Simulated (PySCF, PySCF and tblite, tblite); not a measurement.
# 5-chlorothiophene-2-boronic acid (C4H4BClO2S): a path driven as rotation about a bond, and NMR exchange

Aim: the barrier and rate of rotation about a bond in 5-chlorothiophene-2-boronic acid (C4H4BClO2S) (`OB(O)c1ccc(Cl)s1`), and what it does to NMR lines.

Computed with tblite 0.8.0 (tight binding) and PySCF 2.14.0 (DFT, with response routines of our own); each step states its level. Atoms count from 0 throughout.

## 1. The starting structure

13 atoms, charge 0, multiplicity 1; geometry from: force field or distance geometry start.

Bonds of the start (Å): B1–C3 1.57, B1–O2 1.44, C3–C4 1.40, C3–S8 1.68, C4–C5 1.40, C4–H11 1.08, C5–C6 1.39, C5–H12 1.09, C6–Cl7 1.75, C6–S8 1.67, O0–B1 1.46, O0–H9 1.00, O2–H10 0.99.

## 2. GFN2-xTB relaxation, start minimum

Job settings and geometry (Å):

```
{"job": {"xc": "GFN2-xTB", "basis": "xTB", "kind": "relax"}, "charge": 0, "multiplicity": 1}
O     -2.559000    -0.778000     0.557200
B     -1.779300     0.183400    -0.223300
O     -2.436000     1.218700    -0.982000
C     -0.214700     0.080000    -0.237400
C      0.547400    -0.872400     0.459000
C      1.920600    -0.718800     0.247700
C      2.239300     0.346000    -0.589700
Cl     3.858500     0.835200    -1.055000
S      0.823900     1.091000    -1.077000
H     -2.667500    -0.358600     1.455600
H     -2.523200     1.985700    -0.362500
H      0.122400    -1.650500     1.077900
H      2.663200    -1.361100     0.711700
```

Launch:

```
$ OMP_NUM_THREADS=1 python ens_run.py task.json out
```

One launch serves the whole session.

The program printed:

```text
step      E/eV     max force
  0    -755.95476    2.910
  1    -756.31018    1.598
  2    -756.40714    0.510
  3    -756.43367    0.660
  4    -756.47117    0.494
  5    -756.49627    0.556
  6    -756.52055    0.516
  7    -756.56228    0.764
  8    -756.61698    1.011
  9    -756.69177    1.108
 10    -756.82262    1.178
 11    -756.92646    0.831
 12    -756.95893    1.869
 13    -756.86076    2.465
 14    -757.07095    0.637
 15    -757.09537    0.486
 16    -757.15223    0.469
 17    -757.19597    0.499
 18    -757.24368    0.451
 19    -757.28128    0.363
 20    -757.30288    0.630
 21    -757.31349    0.391
 22    -757.32870    0.336
 23    -757.34075    0.305
 24    -757.35017    0.247
 25    -757.35833    0.177
 26    -757.36530    0.175
 27    -757.36760    0.144
 28    -757.36946    0.113
 29    -757.37167    0.103
 30    -757.37388    0.141
 31    -757.37589    0.200
 32    -757.37813    0.231
 33    -757.38115    0.230
 34    -757.38538    0.195
 35    -757.39043    0.170
 36    -757.39474    0.159
 37    -757.39789    0.174
 38    -757.40069    0.161
 39    -757.40353    0.123
 40    -757.40600    0.119
 41    -757.40753    0.081
 42    -757.40816    0.056
 43    -757.40839    0.035
 44    -757.40854    0.034
 45    -757.40866    0.026
 46    -757.40873    0.022
 47    -757.40878    0.021
 48    -757.40881    0.016
 49    -757.40883    0.015
 50    -757.40885    0.009
 51    -757.40886    0.008
 52    -757.40887    0.008
 53    -757.40887    0.007
 54    -757.40888    0.005
 55    -757.40888    0.002
```

Gain 1.454 eV; displacement 0.40 Å root mean square.

## 3. Relaxed scan, rotation

Job settings and geometry (Å):

```
{"job": {"xc": "GFN2-xTB", "basis": "xTB", "coordinate": [["t", [0, 1, 3, 4], 0.25], ["t", [0, 1, 3, 8], 0.25], ["t", [2, 1, 3, 4], 0.25], ["t", [2, 1, 3, 8], 0.25]], "kind": "drive"}, "charge": 0, "multiplicity": 1}
O     -2.349453    -0.496070     0.820624
B     -1.641597     0.358655     0.040705
O     -2.181117     1.395944    -0.643291
C     -0.106594     0.128223    -0.073309
C      0.650309    -0.860055     0.495459
C      2.022695    -0.788876     0.194633
C      2.304582     0.271225    -0.614104
Cl     3.843131     0.713003    -1.208151
S      0.894656     1.190649    -1.015483
H     -3.293475    -0.346867     0.885267
H     -3.125609     1.535095    -0.570930
H      0.215085    -1.620490     1.117701
H      2.762999    -1.479949     0.553151
```

The program printed:

```text
point  coordinate     E/eV
  0    -73.600     -757.39764
  1    -58.700     -757.37096
  2    -43.800     -757.33732
  3    -28.700     -757.30168
  4    -13.600     -757.27585
  5      1.600     -757.27147
  6     16.700     -757.28150
  7     31.800     -757.30708
  8     46.800     -757.34496
  9     61.800     -757.37751
 10     76.700     -757.39959
 11     91.500     -757.40858
```

The highest point is number 5, 2.9 kcal/mol above the first.

## 4. Nudged elastic band, leg 1

The job, as its differences from that of step 3:

```diff
@@ -1,2 +1,2 @@
-{"job": {"xc": "GFN2-xTB", "basis": "xTB", "coordinate": [["t", [0, 1, 3, 4], 0.25], ["t", [0, 1, 3, 8], 0.25], ["t", [2, 1, 3, 4], 0.25], ["t", [2, 1, 3, 8], 0.25]], "kind": "drive"}, "charge": 0, "multiplicity": 1}
+{"job": {"xc": "GFN2-xTB", "basis": "xTB", "kind": "neb"}, "charge": 0, "multiplicity": 1}
 O     -2.349453    -0.496070     0.820624
```

The program printed:

```text
image   E - E0 / eV
  0       0.0000
  1       0.0426
  2       0.1109
  3       0.1372
  4       0.0958
  5       0.0282
  6      -0.0001
```

The highest point is number 3, 3.2 kcal/mol above the first.

## 5. Saddle search, leg 1

Job settings and geometry (Å):

```
{"job": {"xc": "GFN2-xTB", "basis": "xTB", "kind": "saddle"}, "charge": 0, "multiplicity": 1}
O     -2.143995     0.676167     1.330087
B     -1.648133     0.379697     0.109798
O     -2.388445     0.281203    -1.015194
C     -0.096616     0.132745    -0.008519
C      0.601248    -1.034099     0.076370
C      1.998100    -0.892818    -0.078639
C      2.354066     0.402036    -0.283174
Cl     3.935019     1.007327    -0.513553
S      0.982168     1.463439    -0.287580
H     -3.086053     0.834761     1.409177
H     -3.331325     0.440767    -0.947444
H      0.126802    -1.983370     0.248688
H      2.697164    -1.707855    -0.040014
```

The program printed:

```text
step      E/eV     max force
  0    -757.27164   0.0175
  1    -757.27149   0.0158
  2    -757.27150   0.0000
lowest wavenumbers (cm-1): -47.5 69.3 103.1 183.3 247.0 275.8
```

Point group Cs; 1 imaginary mode, 48i cm⁻¹, carried by O0, O2, S8, C4. Steps downhill from it reached both ends.

## 6. Shieldings, start: PBE0/pcSseg-1

Job settings and geometry (Å):

```
{"job": {"kind": "nmr", "xc": "PBE0", "basis": "pcSseg-1", "pop": false}, "charge": 0, "multiplicity": 1}
O     -2.349453    -0.496070     0.820624
B     -1.641597     0.358655     0.040705
O     -2.181117     1.395944    -0.643291
C     -0.106594     0.128223    -0.073309
C      0.650309    -0.860055     0.495459
C      2.022695    -0.788876     0.194633
C      2.304582     0.271225    -0.614104
Cl     3.843131     0.713003    -1.208151
S      0.894656     1.190649    -1.015483
H     -3.293475    -0.346867     0.885267
H     -3.125609     1.535095    -0.570930
H      0.215085    -1.620490     1.117701
H      2.762999    -1.479949     0.553151
```

The program printed:

```text
coarse grid: 13336 points
cycle   1  E = -1187.6675684166  dE =  1.753e+00  |g| = 9.047e-01  |ddm| = 3.824e+00
cycle   2  E = -1187.4925866932  dE =  1.750e-01  |g| = 1.301e+00  |ddm| = 1.495e+00
cycle   3  E = -1187.8148806415  dE = -3.223e-01  |g| = 1.664e-01  |ddm| = 1.060e+00
cycle   4  E = -1187.8210401370  dE = -6.159e-03  |g| = 7.914e-02  |ddm| = 2.387e-01
cycle   5  E = -1187.8225190584  dE = -1.479e-03  |g| = 1.457e-02  |ddm| = 7.723e-02
cycle   6  E = -1187.8225584562  dE = -3.940e-05  |g| = 7.199e-03  |ddm| = 2.301e-02
cycle   7  E = -1187.8225714535  dE = -1.300e-05  |g| = 1.679e-03  |ddm| = 8.424e-03
cycle   8  E = -1187.8225721301  dE = -6.766e-07  |g| = 3.876e-04  |ddm| = 1.958e-03
final grid: 123440 points
cycle   9  E = -1187.8952870191  dE = -3.082e-05  |g| = 1.063e-02  |ddm| = 2.838e-02
cycle  10  E = -1187.8952487276  dE =  3.829e-05  |g| = 1.617e-02  |ddm| = 2.516e-02
cycle  11  E = -1187.8953119354  dE = -6.321e-05  |g| = 1.529e-03  |ddm| = 1.787e-02
cycle  12  E = -1187.8953124739  dE = -5.385e-07  |g| = 6.335e-04  |ddm| = 2.393e-03
cycle  13  E = -1187.8953125663  dE = -9.237e-08  |g| = 1.005e-04  |ddm| = 5.641e-04
cycle  14  E = -1187.8953125679  dE = -1.628e-09  |g| = 6.256e-05  |ddm| = 1.713e-04
cycle  15  E = -1187.8953125689  dE = -1.000e-09  |g| = 1.601e-05  |ddm| = 7.154e-05
cycle  16  E = -1187.8953125689  dE = -5.593e-11  |g| = 4.149e-06  |ddm| = 2.024e-05
converged SCF energy = -1187.8953125689

GIAO shielding tensors (ppm)
atom      isotropic    diamagn.    paramagn.     s11        s22        s33       span
  0 O      226.783     386.032    -159.249    145.335    266.710    268.303    122.969
  1 B       77.966     193.363    -115.397     65.487     77.382     91.030     25.544
  2 O      223.531     385.138    -161.607    146.507    260.079    264.007    117.500
  3 C       44.824     259.219    -214.394    -25.466     26.275    133.663    159.130
  4 C       44.876     250.402    -205.526    -44.484     29.005    150.106    194.590
  5 C       54.833     251.059    -196.225    -21.392     48.891    137.000    158.392
  6 C       32.307     261.976    -229.669    -52.653     56.548     93.026    145.679
  7 Cl     744.983    1144.514    -399.531    501.050    758.623    975.276    474.226
  8 S      222.432    1055.879    -833.447     63.047    255.236    349.013    285.967
  9 H       28.330      29.841      -1.511     22.192     23.850     38.948     16.756
 10 H       28.309      29.567      -1.257     21.982     23.735     39.210     17.228
 11 H       24.032      31.523      -7.491     20.544     24.264     27.287      6.744
 12 H       24.657      30.735      -6.078     21.176     24.228     28.566      7.390
```

Run time: 21 s. Hardware: 1 thread of Arm Neoverse V2, shared host; peak memory 0.84 GiB.

Key values: HOMO -6.68 eV, LUMO -1.04 eV; dipole 3.93 D.

## 7. Shieldings, saddle of leg 1: PBE0/pcSseg-1

Job settings and geometry (Å):

```
{"job": {"kind": "nmr", "xc": "PBE0", "basis": "pcSseg-1", "pop": false}, "charge": 0, "multiplicity": 1}
O     -2.149456     0.645171     1.334715
B     -1.648441     0.380559     0.109344
O     -2.382986     0.311606    -1.021254
C     -0.096427     0.133955    -0.009570
C      0.602066    -1.031756     0.087567
C      1.998630    -0.892020    -0.071094
C      2.353810     0.400568    -0.290961
Cl     3.933753     1.003678    -0.533932
S      0.981637     1.461495    -0.306259
H     -3.091740     0.803105     1.412103
H     -3.326445     0.468091    -0.956244
H      0.127121    -1.978814     0.269985
H      2.698479    -1.705641    -0.024399
```

The program printed:

```text
coarse grid: 13336 points
cycle   1  E = -1187.6564506398  dE =  1.754e+00  |g| = 9.034e-01  |ddm| = 3.795e+00
cycle   2  E = -1187.4959047041  dE =  1.605e-01  |g| = 1.278e+00  |ddm| = 1.536e+00
cycle   3  E = -1187.8049881156  dE = -3.091e-01  |g| = 1.465e-01  |ddm| = 1.046e+00
cycle   4  E = -1187.8095690540  dE = -4.581e-03  |g| = 7.686e-02  |ddm| = 2.252e-01
cycle   5  E = -1187.8109712375  dE = -1.402e-03  |g| = 1.386e-02  |ddm| = 7.398e-02
cycle   6  E = -1187.8110051556  dE = -3.392e-05  |g| = 6.901e-03  |ddm| = 2.130e-02
cycle   7  E = -1187.8110171797  dE = -1.202e-05  |g| = 1.643e-03  |ddm| = 8.192e-03
cycle   8  E = -1187.8110178468  dE = -6.671e-07  |g| = 2.762e-04  |ddm| = 1.805e-03
final grid: 123440 points
cycle   9  E = -1187.8838548931  dE = -3.682e-05  |g| = 1.003e-02  |ddm| = 3.247e-02
cycle  10  E = -1187.8838249783  dE =  2.991e-05  |g| = 1.473e-02  |ddm| = 2.323e-02
cycle  11  E = -1187.8838769398  dE = -5.196e-05  |g| = 1.348e-03  |ddm| = 1.613e-02
cycle  12  E = -1187.8838773542  dE = -4.144e-07  |g| = 5.748e-04  |ddm| = 2.277e-03
cycle  13  E = -1187.8838774330  dE = -7.875e-08  |g| = 9.095e-05  |ddm| = 5.327e-04
cycle  14  E = -1187.8838774346  dE = -1.621e-09  |g| = 3.825e-05  |ddm| = 1.346e-04
cycle  15  E = -1187.8838774349  dE = -3.486e-10  |g| = 1.394e-05  |ddm| = 5.150e-05
converged SCF energy = -1187.8838774349

GIAO shielding tensors (ppm)
atom      isotropic    diamagn.    paramagn.     s11        s22        s33       span
  0 O      205.977     384.175    -178.198    112.825    246.212    258.895    146.071
  1 B       74.936     192.609    -117.673     60.216     68.757     95.836     35.620
  2 O      205.979     384.173    -178.194    112.818    246.215    258.903    146.086
  3 C       44.214     262.831    -218.617    -34.730     24.500    142.873    177.603
  4 C       53.799     250.436    -196.637    -29.088     42.586    147.900    176.989
  5 C       56.076     251.334    -195.258    -22.330     51.889    138.670    161.001
  6 C       38.315     261.755    -223.441    -44.068     66.585     92.427    136.495
  7 Cl     759.548    1144.517    -384.970    520.169    769.587    988.887    468.718
  8 S      233.102    1056.359    -823.257     74.915    286.055    338.337    263.422
  9 H       27.797      29.118      -1.322     22.343     22.596     38.452     16.109
 10 H       27.797      29.118      -1.321     22.342     22.597     38.452     16.109
 11 H       24.789      31.641      -6.852     21.384     24.857     28.127      6.742
 12 H       24.755      30.727      -5.972     21.371     24.226     28.669      7.299
```

Run time: 20 s. Hardware: 1 thread of Arm Neoverse V2, shared host; peak memory 0.85 GiB.

Key values: HOMO -6.55 eV, LUMO -0.53 eV; dipole 4.42 D.

[end of part 1 of 2]
